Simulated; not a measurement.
# HfC: response at fixed volumes, part 2 of 2

The task, for HfC: find the volume at zero pressure and see how it responds at chosen volumes.

DFT PBEsol, scalar-relativistic, plane waves, PAW. Earlier steps stand in the parts before. This is a trial structure built by rule; it need not be a known or stable form of this composition.

## Step 8: Phonons at Γ at 1.058 V0

File input.yaml:

```yaml
crystal:
  lattice:
    - [2.921, 0.0, 0.0]
    - [0.0, 2.921, 0.0]
    - [0.0, 0.0, 2.921]
  atoms:
    - { symbol: Hf, position: [0.0, 0.0, 0.0] }
    - { symbol: C, position: [0.5, 0.5, 0.5] }
basis:
  ecutwfc: 420
kpoints:
  mp_grid: { grid: [14, 14, 14] }
hamiltonian:
  xc: pbesol
scf:
  occupations: { method: fermi_dirac, width: 0.15 }
output:
  eigenvalues: true
phonons:
  method: dfpt
  eigenvectors: true
```

Started as:

```
dft run input.yaml --threads 1 --pin off --max-ram 1228MiB --backend cpu --events-out ev --progress --plain --runs-dir out
```

Output:

```text
Warning: RAYON_NUM_THREADS=1 ignored (pool sized by the plan → 1); use --threads N
Engine: dft, aarch64-unknown-linux-gnu
Pseudopotentials: kind: paw
Pseudopotential: Hf, paw, valence charge 26, recommended cutoff 420 eV (normal), Hf.paw
Pseudopotential: C, paw, valence charge 4, recommended cutoff 420 eV (normal), C.paw
Functional definition: PBEsol
  exchange = pbesol_x
  correlation = pbesol_c
Crystal: 2 atoms, lattice volume = 24.923 Å³
Basis set: ecut = 420 eV, 461 PW (Γ), exchange–correlation on 40×40×40 points (8 copies of the dense FFT grid, shifted against one another)
Bands: 19, of which v1, the nominal top of the filled ones, is band 15 counted from 1 (14 counted from 0)
Symmetry: 48 space group operations
k-points: 288 of 2744 (irreducible under 8 space group operations, time reversal used)
Non-local potential: Hf, projectors of the file, l = 0: 3, l = 1: 2, l = 2: 2, l = 3: 3
Non-local potential: C, projectors of the file, l = 0: 2, l = 1: 2, l = 2: 1
PAW form: soft (Blöchl's): semilocal exchange-correlation on the pseudo side does not see the compensation charge
PAW frozen core: Hf, regenerated for the run's functional, and the local potential with it (the file was generated under x = pbe(κ = 0.804, μ = 0.2195149727645171), c = pbe(β = 0.06672455060314922))
PAW frozen core: C, regenerated for the run's functional, and the local potential with it (the file was generated under x = pbe(κ = 0.804, μ = 0.2195149727645171), c = pbe(β = 0.06672455060314922))
PAW one-centre angular grid: Hf, 590 points (default); XC on 64 Gauss nodes
PAW one-centre angular grid: C, 110 points (default); XC on 64 Gauss nodes
Initial density: superposition of atomic densities (neutral atoms: chi_scale 0, normalization atom), corrected by the library's trained network
Initial wavefunctions: pseudopotential atomic-orbital guess
Functional: x = pbesol(κ = 0.804, μ = 0.12345679012345678), c = pbesol(β = 0.046)
SCF iter   1: F=—  HF=-15844.067765 eV  |F-HF|=—  |Δ(HF+E_count)|=         —  Δρ=1.69e-2  dr2=1.07e-1  ethr=1.77e-3  ⟨swp⟩=4.9  Hψ=22610  notcnv=0
preconditioner: auto → none  [metal: Δε(μ)=0.010 eV  Ē_g=17.670 eV  σ=0.150 eV  W_gap=0.02  n_scr=6 (ndim 8)  ℏωp=39.4 eV  f_vac=0.000  D(μ)=2.01/eV (n_scr^D=26)  sad-step TF]
SCF iter   2: F=—  HF=-15844.059392 eV  |F-HF|=—  |Δ(HF+E_count)|=   8.37e-3  Δρ=1.19e-2  dr2=5.71e-2  ethr=3.57e-4  ⟨swp⟩=1.0  Hψ=7776  notcnv=0
SCF iter   3: F=—  HF=-15844.049759 eV  |F-HF|=—  |Δ(HF+E_count)|=   9.63e-3  Δρ=1.56e-3  dr2=2.25e-4  ethr=1.90e-4  ⟨swp⟩=2.0  Hψ=6412  notcnv=0
SCF iter   4: F=—  HF=-15844.049758 eV  |F-HF|=—  |Δ(HF+E_count)|=   9.43e-7  Δρ=1.72e-4  dr2=7.75e-6  ethr=7.49e-7  ⟨swp⟩=1.9  Hψ=6598  notcnv=0
SCF iter   5: F=—  HF=-15844.049758 eV  |F-HF|=—  |Δ(HF+E_count)|=   3.02e-7  Δρ=2.64e-5  dr2=9.76e-8  ethr=2.58e-8  ⟨swp⟩=2.1  Hψ=9715  notcnv=0
SCF iter   6: F=—  HF=-15844.049759 eV  |F-HF|=—  |Δ(HF+E_count)|=   7.72e-7  Δρ=1.41e-5  dr2=3.11e-8  ethr=3.25e-10  ⟨swp⟩=3.1  Hψ=11288  notcnv=0
SCF iter   7: F=—  HF=-15844.049759 eV  |F-HF|=—  |Δ(HF+E_count)|=   4.22e-9  Δρ=2.99e-6  dr2=1.21e-9  ethr=1.04e-10  ⟨swp⟩=2.2  Hψ=9487  notcnv=0
SCF iter   8: F=-15844.049759 eV  HF=-15844.049759 eV  |F-HF|=3.64e-12  |Δ(HF+E_count)|=  1.40e-10  Δρ=2.16e-7  dr2=3.21e-12  ethr=1.00e-12  ⟨swp⟩=5.6  Hψ=34436  notcnv=0
SCF 1 converged in 8 iterations: F = -15844.049759 eV  dr2 = 3.21e-12
DFPT response loops at Γ: preconditioner auto → Kerker (q_TF=auto, 2.814 Å⁻¹) (partly filled bands, converged f_vac=0.000); β = 1.00, the filter's whole step (`scf.mixing.beta` (0.50) is not read by the response loops under this deck's `scf.mixing.preconditioner`; to damp them name `kerker` or `kerker_dos`, under which they read `scf.mixing.beta`, and type it under 1.00, their step now; both keys bind the ground state too); Broyden in place of MSR1
SCF converged after 8 iterations
Free energy (F): -15844.049759 eV
Harris-Foulkes:  -15844.049759 eV  (|F-HF|=3.64e-12)
Internal energy: -15843.912635 eV  (E = F + TS)
E sigma→0 (E₀):  -15843.981197 eV
Entropy (-TS):   -0.137124 eV (-68.562 meV/atom)
Fermi energy:    20.545318 eV
--- Per-component energies (eV) ---
  E_band       = 114.447523
  E_kinetic    = 509.643750
  E_local      = -5018.561241  (includes V_loc(G=0)·N_el)
  E_nonlocal   = -1211.889942
  E_hartree    = 2373.039771
  E_xc         = -345.276449
  E_vxc        = -325.237780  (∫ρ·V_xc dr)
  E_paw        = -6901.489345  (= ΣΔE_a)
  E_vpaw       = 1414.413114  (= ΣTr[D̂ρ^β])
  E_aug_tail   = 0.000005  (compensation charges beyond the density's cutoff)
  E_ewald      = -5250.651375
  E_core_change = 1.272192  (= ΣΔE_core)
  E_smearing   = -0.137124  (= −TS)
  E_closure    = -0.000000  (closes the sum)
  Σ components = -15844.049759   (vs F -15844.049759, Δ=0.00e0)
--- Band table (eV; the first three rows and the last of 288) ---
  k-point 0: bands = ["-41.1173", "-9.4119", "-9.4119", "-9.4119", "7.9073", "8.9832", "8.9832", "8.9832", "9.0076", "9.0076", "9.0076", "9.0332", "18.6747", "18.6747", "21.6095", "21.6095", "21.6095", "26.5315", "26.5315"]
  k-point 1: bands = ["-41.1143", "-9.4644", "-9.4072", "-9.4072", "8.0136", "8.9816", "8.9846", "8.9846", "9.0032", "9.0093", "9.0093", "9.0324", "18.5979", "18.7225", "21.4759", "21.4759", "21.5447", "26.5567", "26.6396"]
  k-point 2: bands = ["-41.1061", "-9.6089", "-9.3941", "-9.3941", "8.3184", "8.9771", "8.9882", "8.9882", "8.9946", "9.0146", "9.0146", "9.0303", "18.1887", "18.8603", "21.1271", "21.1271", "21.7078", "26.6285", "26.9305"]
  k-point 287: bands = ["-40.9431", "-10.0879", "-10.0879", "-10.0879", "8.8645", "8.9814", "8.9814", "8.9814", "9.0403", "9.0403", "9.0403", "13.4605", "15.1503", "15.1503", "15.1503", "28.9906", "28.9906", "28.9906", "29.3896"]
--- Phonons (Γ-DFPT): 2 representative perturbations + reference, on 288 of 2744 k-points (Σ response iterations 7) ---
  k mesh reduced under 8 symmetry operations, with k and −k counted as one. Each operation leaves every solved perturbation unchanged. A smaller set is not used because it would not reduce the number of displacements times k-points to solve
  ASR residual: 2.716e-4 → 0.000e0 eV/Å²; symmetrization residual: 6.312e-7 eV/Å²
  ASR residual per site (eV/Å²): 2.72e-4 4.10e-5
  Γ frequencies (cm⁻¹): 0.00 0.00 0.00 43.44 43.44 43.44
  non-analytic LO–TO correction: not included (Born effective charges unavailable; polar crystals: no LO–TO splitting at Γ)
```

Wall time 68 s (1 thread of Arm Neoverse N1, shared host); peak memory 0.69 GiB.

The optical modes at Γ, the three translations left out (i: imaginary):

```
cm⁻¹   THz  modes
  43  1.30      3
```

Displacements in the lowest optical mode (43 cm⁻¹), eigenvector over the root of the mass, scaled so that the longest move is 1. It is one member of a degenerate level, so its direction within the level is arbitrary.

```
atom      x     y     z
 Hf1  -0.07  0.00  0.00
  C2   1.00  0.00  0.00
```

## Step 9: Single point at 0.876 V0

File input.yaml:

```yaml
crystal:
  lattice:
    - [2.7429, 0.0, 0.0]
    - [0.0, 2.7429, 0.0]
    - [0.0, 0.0, 2.7429]
  atoms:
    - { symbol: Hf, position: [0.0, 0.0, 0.0] }
    - { symbol: C, position: [0.5, 0.5, 0.5] }
basis:
  ecutwfc: 420
kpoints:
  mp_grid: { grid: [16, 16, 16] }
hamiltonian:
  xc: pbesol
scf:
  occupations: { method: fermi_dirac, width: 0.15 }
output:
  forces: true
  stress: true
  eigenvalues: true
```

Started as:

```
dft run input.yaml --threads 1 --pin off --max-ram 1228MiB --backend cpu --events-out ev --progress --plain --runs-dir out
```

Output, shortened:

```text
Warning: RAYON_NUM_THREADS=1 ignored (pool sized by the plan → 1); use --threads N
[...]
[... 4 set-up lines as earlier in the session ...]
[...]
Crystal: 2 atoms, lattice volume = 20.636 Å³
Basis set: ecut = 420 eV, 437 PW (Γ), exchange–correlation on 40×40×40 points (8 copies of the dense FFT grid, shifted against one another)
Bands: 19, of which v1, the nominal top of the filled ones, is band 15 counted from 1 (14 counted from 0)
[... 1 set-up line as earlier in the session ...]
Space group: Pm-3m (ITA 221), of the structure as read, at distance tolerance 2.7e-5 Å
k-points: 165 of 4096
[...]
SCF iter   1: F=—  HF=-15843.794578 eV  |F-HF|=—  |Δ(HF+E_count)|=         —  Δρ=2.25e-2  dr2=1.43e-1  ethr=1.77e-3  ⟨swp⟩=5.0  Hψ=13579  notcnv=0
[...]
SCF converged after 7 iterations
Free energy (F): -15843.769145 eV
[...]
E sigma→0 (E₀):  -15843.709581 eV
Entropy (-TS):   -0.119128 eV (-59.564 meV/atom)
Fermi energy:    25.142325 eV
[...]
--- Forces (eV/Å), atoms counted from 1 ---
  atom   1  Hf     0.00000000    -0.00000000    -0.00000000
  atom   2  C      0.00000000    -0.00000000    -0.00000000
[...]
--- Stress (GPa, compression-positive) ---
       38.921222       0.000000       0.000000
        0.000000      38.921222       0.000000
        0.000000       0.000000      38.921222
  P = ⅓ Tr σ = 38.9212 GPa (389.212 kbar)
--- Band table (eV; the first three rows and the last of 165) ---
  k-point 0: bands = ["-36.0868", "-4.1848", "-4.1848", "-4.1848", "11.4203", "14.1380", "14.1380", "14.1380", "14.1750", "14.1750", "14.1750", "14.2259", "22.6204", "22.6204", "26.5188", "26.5188", "26.5188", "32.4208", "32.4208"]
[...]
```

It took 9.2 s on 1 thread of Arm Neoverse N1, shared host; peak memory 0.34 GiB.

## Step 10: Phonons at Γ at 0.876 V0

Edit input.yaml of step 9 so:

```diff
@@ -17,4 +17,5 @@
 output:
-  forces: true
-  stress: true
   eigenvalues: true
+phonons:
+  method: dfpt
+  eigenvectors: true
```

Started as:

```
dft run input.yaml --threads 1 --pin off --max-ram 1228MiB --backend cpu --events-out ev --progress --plain --runs-dir out
```

Output, shortened:

```text
Warning: RAYON_NUM_THREADS=1 ignored (pool sized by the plan → 1); use --threads N
[...]
[... 4 set-up lines as earlier in the session ...]
[...]
Crystal: 2 atoms, lattice volume = 20.636 Å³
Basis set: ecut = 420 eV, 437 PW (Γ), exchange–correlation on 40×40×40 points (8 copies of the dense FFT grid, shifted against one another)
Bands: 19, of which v1, the nominal top of the filled ones, is band 15 counted from 1 (14 counted from 0)
[... 1 set-up line as earlier in the session ...]
k-points: 405 of 4096 (irreducible under 8 space group operations, time reversal used)
[...]
SCF iter   1: F=—  HF=-15843.794588 eV  |F-HF|=—  |Δ(HF+E_count)|=         —  Δρ=2.25e-2  dr2=1.43e-1  ethr=1.77e-3  ⟨swp⟩=5.0  Hψ=33243  notcnv=0
[...]
Free energy (F): -15843.769145 eV
[...]
E sigma→0 (E₀):  -15843.709582 eV
Entropy (-TS):   -0.119125 eV (-59.563 meV/atom)
Fermi energy:    25.142377 eV
[...]
--- Band table (eV; the first three rows and the last of 405) ---
  k-point 0: bands = ["-36.0864", "-4.1845", "-4.1845", "-4.1845", "11.4203", "14.1387", "14.1387", "14.1387", "14.1757", "14.1757", "14.1757", "14.2266", "22.6205", "22.6205", "26.5189", "26.5189", "26.5189", "32.4209", "32.4209"]
[...]
--- Phonons (Γ-DFPT): 2 representative perturbations + reference, on 405 of 4096 k-points (Σ response iterations 6) ---
  k mesh reduced under 8 symmetry operations, with k and −k counted as one. Each operation leaves every solved perturbation unchanged. A smaller set is not used because it would not reduce the number of displacements times k-points to solve
  ASR residual: 2.288e-4 → 0.000e0 eV/Å²; symmetrization residual: 1.576e-7 eV/Å²
  ASR residual per site (eV/Å²): 2.29e-4 2.49e-5
  Γ frequencies (cm⁻¹): 0.00 0.00 0.00 343.51 343.51 343.51
  non-analytic LO–TO correction: not included (Born effective charges unavailable; polar crystals: no LO–TO splitting at Γ)
```

Wall time 84 s (1 thread of Arm Neoverse N1, shared host); peak memory 0.79 GiB.

The optical modes at Γ, the three translations left out (i: imaginary):

```
cm⁻¹  modes
 344      3
```

Displacements in the lowest optical mode (344 cm⁻¹), eigenvector over the root of the mass, scaled so that the longest move is 1. It is one member of a degenerate level, so its direction within the level is arbitrary.

```
atom      x      y     z
 Hf1   0.07   0.01  0.00
  C2  -0.99  -0.17  0.00
```

## Step 11: The volumes side by side

Pressures: 38.9, -10.4 GPa. Modes by rank, without the LO field; the k mesh follows the cell.

|  | 0.876 V0 | 1.058 V0 |
| --- | --- | --- |
| volume (Å³/atom) | 10.32 | 12.46 |
| gap on the mesh (eV) | 0.00 | 0.00 |
| mode 1 (cm⁻¹) | 344 | 43 |

## Step 12: Results

What follows sums up all 2 parts.

| quantity | value |
| --- | --- |
| reference volume V0, last point of the coarse search | 11.78 Å³/atom at 0.0 GPa |
| pressure, gap at 1.058 V0 | -10.4 GPa, none (metal) |
| optical modes at Γ at 1.058 V0 | 43 cm⁻¹ |
| pressure, gap at 0.876 V0 | 38.9 GPa, none (metal) |
| optical modes at Γ at 0.876 V0 | 344 cm⁻¹ |
| step 6, run with hubbard.sites [{species: Hf, l: d, u_eff: -5.0}] (against step 5) | converged, 8 SCF cycles; not a sound result |

In words: No zone-centre mode at 1.058 V0 is imaginary. That tests stability at Γ alone. All optical modes at Γ at 0.876 V0 are real. From the smallest to the largest volume the highest mode goes from 344 to 43 cm⁻¹ and the lowest from 344 to 43 cm⁻¹. Spin-orbit coupling is left out for Hf. For a metal these values are sensitive to the k mesh.
